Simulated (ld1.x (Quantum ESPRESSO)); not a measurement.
# Eu: generating and testing an ultrasoft potential

Aim: build the potential from the settings below, then test how well it stands in for the atom: other configurations, scattering, ghost states and the plane-wave cutoff that it needs.

The numbers are computed with ld1.x (Quantum ESPRESSO) 7.5 (PBE, scalar-relativistic, spin-unpolarised reference atom).

## Step 1: Starting point

Typed settings, in words:

```
element                 : europium (Eu, Z = 63)
type                    : ultrasoft
frozen core             : [Kr] 4d10
valence charge          : 17
reference configuration : 4f7 5s2 5p6 5d1 6s1 6p0
partial waves           : 5s (bound): rcut 1.80, rcutus 1.95 bohr; 6s (bound): rcut 1.80, rcutus 1.95 bohr; 5p (bound): rcut 2.15, rcutus 2.55 bohr; 6p (bound, empty): rcut 2.15, rcutus 2.55 bohr; 5d (bound): rcut 3.45, rcutus 4.30 bohr; 5d channel at 0.8 Ry: rcut 3.45, rcutus 4.30 bohr; 4f (bound): rcut 1.20, rcutus 1.55 bohr; 4f channel at 1.15 Ry: rcut 1.20, rcutus 1.55 bohr
local potential         : all-electron potential smoothed inside 1.15 bohr (lloc = -1)
core correction         : not asked for
augmentation charge     : PSQ, radius 1.25 bohr
```

An earlier all-electron run gives the scale for the radii.

All-electron outer shells of the reference configuration (PBE, scalar-relativistic, ld1.x):

| shell | level (eV) | outermost node (bohr) | outermost maximum (bohr) |
| --- | --- | --- | --- |
| 4p | -257.42 | 0.30 | 0.55 |
| 4d | -133.91 | 0.27 | 0.57 |
| 5s | -43.63 | 0.67 | 1.23 |
| 5p | -22.81 | 0.72 | 1.41 |
| 6s | -3.30 | 1.67 | 3.69 |
| 4f | -1.77 | – | 0.60 |
| 6p | -1.08 | 2.04 | 5.18 |
| 5d | -1.07 | 0.82 | 2.24 |

## Step 2: The generation run

Contents of Eu.in:

```
 &input
   title='Eu', zed=63., rel=1, dft='PBE', iswitch=3,
   config='[Xe] 4f7 5d1 6s1 6p0',
   nld=4, rlderiv=4.65, eminld=-5.0, emaxld=5.0, deld=0.02
 /
 &inputp
   pseudotype=3, tm=.true., lloc=-1, rcloc=1.15,
   nlcc=.false.,
   which_augfun='PSQ', rmatch_augfun=1.25,
   file_pseudopw='Eu.UPF', file_wfcaegen='ae.wfc', file_wfcncgen='nc.wfc', file_beta='beta', file_chi='chi', file_wfcusgen='us.wfc'
 /
8
5S  1  0   2.00   0.00  1.80  1.95  0.0
6S  2  0   1.00   0.00  1.80  1.95  0.0
5P  2  1   6.00   0.00  2.15  2.55  0.0
6P  3  1   0.00   0.00  2.15  2.55  0.0
5D  3  2   1.00   0.00  3.45  4.30  0.0
5D  3  2   0.00   0.80  3.45  4.30  0.0
4F  4  3   7.00   0.00  1.20  1.55  0.0
4F  4  3   0.00   1.15  1.20  1.55  0.0
 &test
   configts(1)='4f7 5s2 5p6 5d1 6s1 6p0'
 /
```

Started as:

```console
$ ld1.x < Eu.in > Eu.out
```

The output, Eu.out (without the banner and most projector matrices):

```text
     Program LD1 v.7.5
     --------------------------- All-electron run ----------------------------

     Eu
     scalar relativistic calculation

     atomic number is 63.00
     dft =PBE   lsd =0 sic =0 latt =0  beta=0.20 tr2=1.0E-14
     Exchange-correlation= PBE
                           (   1   4   3   4   0   0   0)
     mesh =1261 r(mesh) = 100.16965 a.u. xmin = -7.00 dx = 0.01250
     1 Ry =  13.60569312 eV, c = 137.03599908

     n l     nl                  e(Ry)          e(Ha)          e(eV)
     1 0     1S 1( 2.00)     -3555.1732     -1777.5866    -48370.5954
     2 0     2S 1( 2.00)      -583.7446      -291.8723     -7942.2498
     2 1     2P 1( 6.00)      -520.0523      -260.0261     -7075.6719
     3 0     3S 1( 2.00)      -128.4060       -64.2030     -1747.0532
     3 1     3P 1( 6.00)      -108.5879       -54.2939     -1477.4134
     4 0     4S 1( 2.00)       -25.4383       -12.7191      -346.1055
     4 1     4P 1( 6.00)       -18.9199        -9.4600      -257.4184
     3 2     3D 1(10.00)       -82.1074       -41.0537     -1117.1283
     5 0     5S 1( 2.00)        -3.2068        -1.6034       -43.6304
     5 1     5P 1( 6.00)        -1.6767        -0.8384       -22.8129
     4 2     4D 1(10.00)        -9.8419        -4.9210      -133.9061
     4 3     4F 1( 7.00)        -0.1304        -0.0652        -1.7741
     5 2     5D 1( 1.00)        -0.0783        -0.0391        -1.0652
     6 0     6S 1( 1.00)        -0.2427        -0.1213        -3.3015
     6 1     6P 1( 0.00)        -0.0791        -0.0396        -1.0765

     final scf error:  6.1E-15 reached in  38 iterations

     Etot =  -21687.975562 Ry,  -10843.987781 Ha, -295079.939949 eV

     Ekin =   23236.924441 Ry,   11618.462220 Ha,  316154.463065 eV
     Encl =  -52869.284627 Ry,  -26434.642314 Ha, -719323.262272 eV
     Eh   =    8428.462523 Ry,    4214.231261 Ha,  114675.074581 eV
     Exc  =    -484.077898 Ry,    -242.038949 Ha,   -6586.215324 eV

     normalization and overlap integrals

     s(1S/1S) =  1.000000  <r> =   0.0223  <r2> =    0.0007  r(max) =   0.0142
     s(2S/2S) =  1.000000  <r> =   0.0951  <r2> =    0.0107  r(max) =   0.0806
     s(2P/2P) =  1.000000  <r> =   0.0839  <r2> =    0.0086  r(max) =   0.0652
     s(3S/3S) =  1.000000  <r> =   0.2495  <r2> =    0.0711  r(max) =   0.2275
     s(3P/3P) =  1.000000  <r> =   0.2480  <r2> =    0.0713  r(max) =   0.2247
     s(4S/4S) =  1.000000  <r> =   0.5660  <r2> =    0.3615  r(max) =   0.5256
     s(4P/4P) =  1.000000  <r> =   0.5993  <r2> =    0.4085  r(max) =   0.5526
     s(3D/3D) =  1.000000  <r> =   0.2259  <r2> =    0.0600  r(max) =   0.1839
     s(5S/5S) =  1.000000  <r> =   1.3829  <r2> =    2.1545  r(max) =   1.2298
     s(5P/5P) =  1.000000  <r> =   1.6375  <r2> =    3.0580  r(max) =   1.4111
     s(4D/4D) =  1.000000  <r> =   0.6539  <r2> =    0.4964  r(max) =   0.5737
     s(4F/4F) =  1.000001  <r> =   0.9879  <r2> =    1.4029  r(max) =   0.5956
     s(5D/5D) =  1.000000  <r> =   3.7759  <r2> =   18.7144  r(max) =   2.2409
     s(6S/6S) =  1.000000  <r> =   4.4082  <r2> =   22.2219  r(max) =   3.6946
     s(6P/6P) =  1.000000  <r> =   6.4676  <r2> =   48.5457  r(max) =   5.1777

     ------------------------ End of All-electron run ------------------------

     --------------------- Generating US pseudopotential ---------------------

      Generating local potential from pseudized AE potential:
      Matching radius rcloc =   1.1500

      Local pseudo, rcloc= 1.141 Estimated cut-off energy=    19.05 Ry
      Wfc-us  5S rcutus= 1.929  Estimated cut-off energy=    14.24 Ry
      Wfc-us  6S rcutus= 1.929  Estimated cut-off energy=    26.83 Ry
      Wfc-us  5P rcutus= 2.539  Estimated cut-off energy=    13.17 Ry
      Wfc-us  6P rcutus= 2.539  Estimated cut-off energy=    24.12 Ry
      Wfc-us  5D rcutus= 4.292  Estimated cut-off energy=     6.21 Ry
      Wfc-us  5D rcutus= 4.292  Estimated cut-off energy=     5.71 Ry
      Wfc-us  4F rcutus= 1.540  Estimated cut-off energy=    66.97 Ry
      Wfc-us  4F rcutus= 1.540  Estimated cut-off energy=   108.09 Ry

     Q pseudized with Bessel functions
     Expected ecutrho=     366.8338 due to l1=  3   l2=  3

     ------------------- End of pseudopotential generation -------------------

     [... the all-electron block is printed once more ...]


     Computing logarithmic derivative in   4.65590
     Computing logarithmic derivative in   4.65590
     Computing the partial wave expansion
     R is outside the sphere for l=    0 j= 0.00
     R is outside the sphere for l=    0 j= 0.00
     R is outside the sphere for l=    1 j= 0.00
     R is outside the sphere for l=    1 j= 0.00
     R is outside the sphere for l=    2 j= 0.00
     R is outside the sphere for l=    2 j= 0.00
     R is outside the sphere for l=    3 j= 0.00
     R is outside the sphere for l=    3 j= 0.00

     ---------------------- Testing the pseudopotential ----------------------

     Eu
     scalar relativistic calculation

     atomic number is 63.00   valence charge is 17.00
     dft =PBE   lsd =0 sic =0 latt =0  beta=0.20 tr2=1.0E-14
     mesh =1261 r(mesh) = 100.16965 xmin = -7.00 dx = 0.01250

     n l     nl             e AE (Ry)        e PS (Ry)    De AE-PS (Ry)
     4 3     4F   1( 7.00)       -0.13039       -0.13038       -0.00002
     1 0     5S   1( 2.00)       -3.20678       -3.20676       -0.00002
     2 1     5P   1( 6.00)       -1.67672       -1.67671       -0.00001
     3 2     5D   1( 1.00)       -0.07829       -0.07829       -0.00000
     2 0     6S   1( 1.00)       -0.24265       -0.24265       -0.00000
     3 1     6P   1( 0.00)       -0.07912       -0.07912       -0.00000

     eps = 2.6E-15  iter =  9

     Etot =  -21687.975562 Ry,  -10843.987781 Ha, -295079.939949 eV
     Etotps =  -188.288404 Ry,     -94.144202 Ha,   -2561.794250 eV

     Ekin =      48.074524 Ry,      24.037262 Ha,     654.087216 eV
     Encl =    -512.849073 Ry,    -256.424537 Ha,   -6977.667110 eV
     Ehrt =     176.880476 Ry,      88.440238 Ha,    2406.581478 eV
     Ecxc =     -20.715513 Ry,     -10.357757 Ha,    -281.848919 eV
     Epseu=     120.321183 Ry,      60.160591 Ha,    1637.053086 eV

     ---------------------- End of pseudopotential test ----------------------
```

It took 4 s on 1 thread of Intel Xeon Platinum 8223CL at 3.00GHz, shared host. (Generation and the later configuration tests together.)

Partial waves on a coarse radial grid (AE all-electron, PS pseudo):

```csv
r (bohr),5d AE,5d PS
0.215,0.0740,0.0007
0.430,-0.1884,0.0053
0.645,-0.1432,0.0172
0.860,0.0381,0.0388
1.075,0.2126,0.0709
1.290,0.3428,0.1130
1.505,0.4289,0.1631
1.720,0.4801,0.2179
1.935,0.5066,0.2736
2.150,0.5164,0.3262
2.365,0.5154,0.3719
2.580,0.5077,0.4081
2.795,0.4958,0.4330
3.010,0.4816,0.4464
3.225,0.4661,0.4494
3.440,0.4500,0.4439
3.655,0.4338,0.4324
3.870,0.4175,0.4175
4.085,0.4013,0.4014
4.300,0.3852,0.3852
4.515,0.3691,0.3691
4.730,0.3531,0.3531
4.945,0.3373,0.3373
5.160,0.3218,0.3218
5.375,0.3065,0.3065
5.590,0.2917,0.2917
```

## Step 3: Testing the new file in other configurations

Contents of Eu.test.in:

```
 &input
   title='Eu', zed=63., rel=1, dft='PBE', iswitch=2,
   config='[Xe] 4f7 5d1 6s1 6p0'
 /
 &test
   file_pseudo='Eu.UPF', nconf=8,
   configts(1)='4f7 5s2 5p6 5d1 6s1 6p0',
   configts(2)='4f7 5s2 5p6 5d0 6s2 6p0',
   configts(3)='4f7 5s2 5p6 5d0 6s1 6p0',
   configts(4)='4f7 5s2 5p6 5d0 6s0 6p0',
   configts(5)='4f5 5s2 5p6 5d0 6s0 6p0',
   configts(6)='4f7 5s2 5p5 5d0 6s2 6p0',
   configts(7)='4f6 5s2 5p6 5d0 6s0 6p0',
   configts(8)='4f7 5s2 5p6 5d0 6s1.5 6p0'
 /
```

Started as:

```console
$ ld1.x < Eu.test.in > Eu.test.out
```

Eu.test.out, the pseudopotential blocks, each with the warnings that came before it:

```text
     ---------------------- Testing the pseudopotential ----------------------

     Eu
     scalar relativistic calculation

     atomic number is 63.00   valence charge is 17.00
     dft =PBE   lsd =0 sic =0 latt =0  beta=0.20 tr2=1.0E-14
     mesh =1261 r(mesh) = 100.16965 xmin = -7.00 dx = 0.01250

     n l     nl             e AE (Ry)        e PS (Ry)    De AE-PS (Ry)
     4 3     4F   1( 7.00)       -0.13039       -0.13038       -0.00002
     1 0     5S   1( 2.00)       -3.20678       -3.20676       -0.00002
     2 1     5P   1( 6.00)       -1.67672       -1.67671       -0.00001
     3 2     5D   1( 1.00)       -0.07829       -0.07829       -0.00000
     2 0     6S   1( 1.00)       -0.24265       -0.24265       -0.00000
     3 1     6P   1( 0.00)       -0.07912       -0.07912       -0.00000

     eps = 2.6E-15  iter =  9

     Etot =  -21687.975562 Ry,  -10843.987781 Ha, -295079.939950 eV
     Etotps =  -188.288404 Ry,     -94.144202 Ha,   -2561.794250 eV

     Ekin =      48.074524 Ry,      24.037262 Ha,     654.087216 eV
     Encl =    -512.849073 Ry,    -256.424537 Ha,   -6977.667110 eV
     Ehrt =     176.880476 Ry,      88.440238 Ha,    2406.581478 eV
     Ecxc =     -20.715513 Ry,     -10.357757 Ha,    -281.848919 eV
     Epseu=     120.321183 Ry,      60.160591 Ha,    1637.053086 eV

     ---------------------- End of pseudopotential test ----------------------

     ---------------------- Testing the pseudopotential ----------------------

     Eu
     scalar relativistic calculation

     atomic number is 63.00   valence charge is 17.00
     dft =PBE   lsd =0 sic =0 latt =0  beta=0.20 tr2=1.0E-14
     mesh =1261 r(mesh) = 100.16965 xmin = -7.00 dx = 0.01250

     n l     nl             e AE (Ry)        e PS (Ry)    De AE-PS (Ry)
     4 3     4F   1( 7.00)       -0.19965       -0.22774        0.02809  !
     1 0     5S   1( 2.00)       -3.28277       -3.28337        0.00060
     2 1     5P   1( 6.00)       -1.74730       -1.74734        0.00004
     3 2     5D   1( 0.00)       -0.11443       -0.12511        0.01068  !
     2 0     6S   1( 2.00)       -0.26626       -0.26556       -0.00070
     3 1     6P   1( 0.00)       -0.08792       -0.08776       -0.00016

     eps = 6.8E-15  iter = 18

     Etot =  -21688.134427 Ry,  -10844.067213 Ha, -295082.101418 eV
     Etotps =  -188.442931 Ry,     -94.221465 Ha,   -2563.896685 eV
     dEtot_ae =      -0.158865 Ry
     dEtot_ps =      -0.154526 Ry,   Delta E=      -0.004339 Ry

     Ekin =      48.359491 Ry,      24.179746 Ha,     657.964398 eV
     Encl =    -510.620518 Ry,    -255.310259 Ha,   -6947.346066 eV
     Ehrt =     175.524607 Ry,      87.762304 Ha,    2388.133944 eV
     Ecxc =     -20.574736 Ry,     -10.287368 Ha,    -279.933539 eV
     Epseu=     118.868224 Ry,      59.434112 Ha,    1617.284578 eV

     ---------------------- End of pseudopotential test ----------------------

     Warning: n=3, l=1 expected 1 nodes, found 2
     ---------------------- Testing the pseudopotential ----------------------

     Eu
     scalar relativistic calculation

     atomic number is 63.00   valence charge is 17.00
     dft =PBE   lsd =0 sic =0 latt =0  beta=0.20 tr2=1.0E-14
     mesh =1261 r(mesh) = 100.16965 xmin = -7.00 dx = 0.01250

     n l     nl             e AE (Ry)        e PS (Ry)    De AE-PS (Ry)
     4 3     4F   1( 7.00)       -0.65419       -0.68585        0.03166  !
     1 0     5S   1( 2.00)       -3.74202       -3.74492        0.00290
     2 1     5P   1( 6.00)       -2.20537       -2.20722        0.00185
     3 2     5D   1( 0.00)       -0.52385       -0.53806        0.01421  !
     2 0     6S   1( 1.00)       -0.62670       -0.62613       -0.00057
     3 1     6P   1( 0.00)       -0.39243       -0.42391        0.03148  !

     eps = 1.6E-15  iter = 14

     Etot =  -21687.692061 Ry,  -10843.846031 Ha, -295076.082731 eV
     Etotps =  -188.001074 Ry,     -94.000537 Ha,   -2557.884914 eV
     dEtot_ae =       0.283500 Ry
     dEtot_ps =       0.287331 Ry,   Delta E=      -0.003831 Ry

     Ekin =      48.003081 Ry,      24.001541 Ha,     653.115190 eV
     Encl =    -502.875816 Ry,    -251.437908 Ha,   -6841.974032 eV
     Ehrt =     168.010888 Ry,      84.005444 Ha,    2285.904586 eV
     Ecxc =     -20.293086 Ry,     -10.146543 Ha,    -276.101503 eV
     Epseu=     119.153859 Ry,      59.576930 Ha,    1621.170844 eV

     ---------------------- End of pseudopotential test ----------------------

     ---------------------- Testing the pseudopotential ----------------------

     Eu
     scalar relativistic calculation

     atomic number is 63.00   valence charge is 17.00
     dft =PBE   lsd =0 sic =0 latt =0  beta=0.20 tr2=1.0E-14
     mesh =1261 r(mesh) = 100.16965 xmin = -7.00 dx = 0.01250

     n l     nl             e AE (Ry)        e PS (Ry)    De AE-PS (Ry)
     4 3     4F   1( 7.00)       -1.18690       -1.23716        0.05026  !
     1 0     5S   1( 2.00)       -4.28010       -4.29488        0.01478  !
     2 1     5P   1( 6.00)       -2.73905       -2.74985        0.01080  !
     3 2     5D   1( 0.00)       -1.00115       -1.02116        0.02000  !
     2 0     6S   1( 0.00)       -1.02646       -1.02681        0.00035
     3 1     6P   1( 0.00)       -0.72712       -0.72712        0.00000

     eps = 1.8E-15  iter = 11

     Etot =  -21686.866256 Ry,  -10843.433128 Ha, -295064.847080 eV
     Etotps =  -187.174941 Ry,     -93.587470 Ha,   -2546.644807 eV
     dEtot_ae =       1.109305 Ry
     dEtot_ps =       1.113464 Ry,   Delta E=      -0.004158 Ry

     Ekin =      47.119088 Ry,      23.559544 Ha,     641.087854 eV
     Encl =    -493.473428 Ry,    -246.736714 Ha,   -6714.048031 eV
     Ehrt =     159.508475 Ry,      79.754237 Ha,    2170.223359 eV
     Ecxc =     -19.979325 Ry,      -9.989662 Ha,    -271.832560 eV
     Epseu=     119.650249 Ry,      59.825125 Ha,    1627.924571 eV

     ---------------------- End of pseudopotential test ----------------------
```

4 tests gave no usable energy difference (4f5 5s2 5p6 5d0 6s0 6p0; 4f7 5s2 5p5 5d0 6s2 6p0; 4f6 5s2 5p6 5d0 6s0 6p0; 4f7 5s2 5p6 5d0 6s1.5 6p0); the test run stopped with "negative rho".

Excitation and ionisation energies from 4f7 5s2 5p6 5d1 6s1 6p0, with the error of the potential. A star marks tests that logged a warning.

| valence configuration | charge | ΔE all-electron (eV) | error AE − PS (meV) |
| --- | --- | --- | --- |
| 4f7 5s2 5p6 5d0 6s2 6p0 | 0 | -2.161 | -59 |
| 4f7 5s2 5p6 5d0 6s1 6p0 * | +1 | 3.857 | -52 |
| 4f7 5s2 5p6 5d0 6s0 6p0 | +2 | 15.093 | -57 |

## Step 4: Does it scatter like the atom?

Taken from the files of the generation run. The phase is arctan(r·u′/u) with u = r·R, unwrapped, with energies in Ry. A pole is an energy at which the radial function vanishes at the test radius. The pseudo phase is shifted by a multiple of π to meet the all-electron one at the reference energy. Levels narrower than the energy grid can be missing from the poles. Left out: p, where the overlap operator is not positive , so their phases aren't trusted. The last column is the largest difference on the grid between −1 and +1 Ry.

| channel | radius (bohr) | reference (Ry) | poles AE | poles PS | window around the reference with phases within 0.05 rad (Ry) | largest difference near zero (rad) |
| --- | --- | --- | --- | --- | --- | --- |
| s | 4.66 | -0.24 | -3.21, 0.21, 2.81 | -3.21, 0.21, 2.80 | below 4.2 | 0.001 |
| d | 4.66 | -0.08 | 0.08, 1.86, 4.91 | 0.08, 1.65, 2.60 | below 1.7 | 0.005 |
| f | 4.66 | -0.13 | -0.13, 1.44, 3.65 | -0.13, 1.44, 3.65 | below 5.0 | 0.000 |

Phases (rad) along the scan:

```csv
E (Ry),d AE,d PS,s AE,s PS
-5.00,1.474,1.474,1.471,1.471
-4.48,1.469,1.469,1.465,1.465
-3.96,1.462,1.462,1.458,1.458
-3.44,1.454,1.454,1.448,1.448
-2.92,1.444,1.444,-1.705,-1.705
-2.40,1.431,1.431,-1.722,-1.722
-1.88,1.412,1.412,-1.746,-1.746
-1.36,1.383,1.383,-1.790,-1.790
-0.84,1.327,1.326,-1.900,-1.900
-0.32,1.099,1.097,-3.177,-3.177
0.20,-1.709,-1.711,-4.708,-4.708
0.72,-2.641,-2.642,-4.914,-4.914
1.24,-4.502,-4.514,-5.674,-5.684
1.76,-4.693,-4.764,-7.584,-7.587
2.28,-4.793,-7.753,-7.777,-7.779
2.80,-4.965,-7.891,-7.853,-7.854
3.32,-6.942,-7.999,-7.910,-7.914
3.84,-7.697,-8.533,-7.990,-8.001
4.36,-7.800,-10.738,-8.270,-8.381
4.88,-7.851,-10.909,-10.550,-10.663
```

## Step 5: Cutoff and ghost test in a Bessel basis

This step uses the generator's waves and projectors in a separate script. Basis: spherical Bessel functions vanishing at 20 bohr, q² up to the cutoff; potential fixed at the reference.

No cutoffs are read. The overlap operator is not positive in p (lowest eigenvalue -0.391), so the test is not defined there. Ghost test: ghost state, bound below the all-electron valence or empty levels of the same l: s at -519.2 eV (p not tested).

## Step 6: Summary of results

```
                                                quantity                                                    value
                                                 cutoffs                                           not determined
                                            bound ghosts                                          s at -519.19 eV
                            largest test error (AE − PS)  -59 meV, for 4f7 5s2 5p6 5d0 6s2 6p0 (4 tests unsolved)
largest phase difference near zero energy, channels read                                                0.005 rad
         lowest eigenvalue of the overlap (Bessel basis)                                               -0.391 (p)
               density cutoff estimated by the generator                                                   367 Ry
```

What this shows: A bound ghost (s) makes it unfit for use: electrons can fall into a state that the atom doesn't have. The overlap operator is not positive definite in p, so a plane-wave run would break down once the basis is large enough. The worst unpolarised test, 4f7 5s2 5p6 5d0 6s2 6p0, is off by 59 meV on 2.2 eV; by total energies transferability rates as fair where solved. The test run broke off, so later configurations gave nothing; the verdict rests on few tests. No cutoffs are read. Near zero energy the phases of the channels with partial waves that could be evaluated agree within 0.005 rad. All of this concerns the isolated atom, not yet a solid.
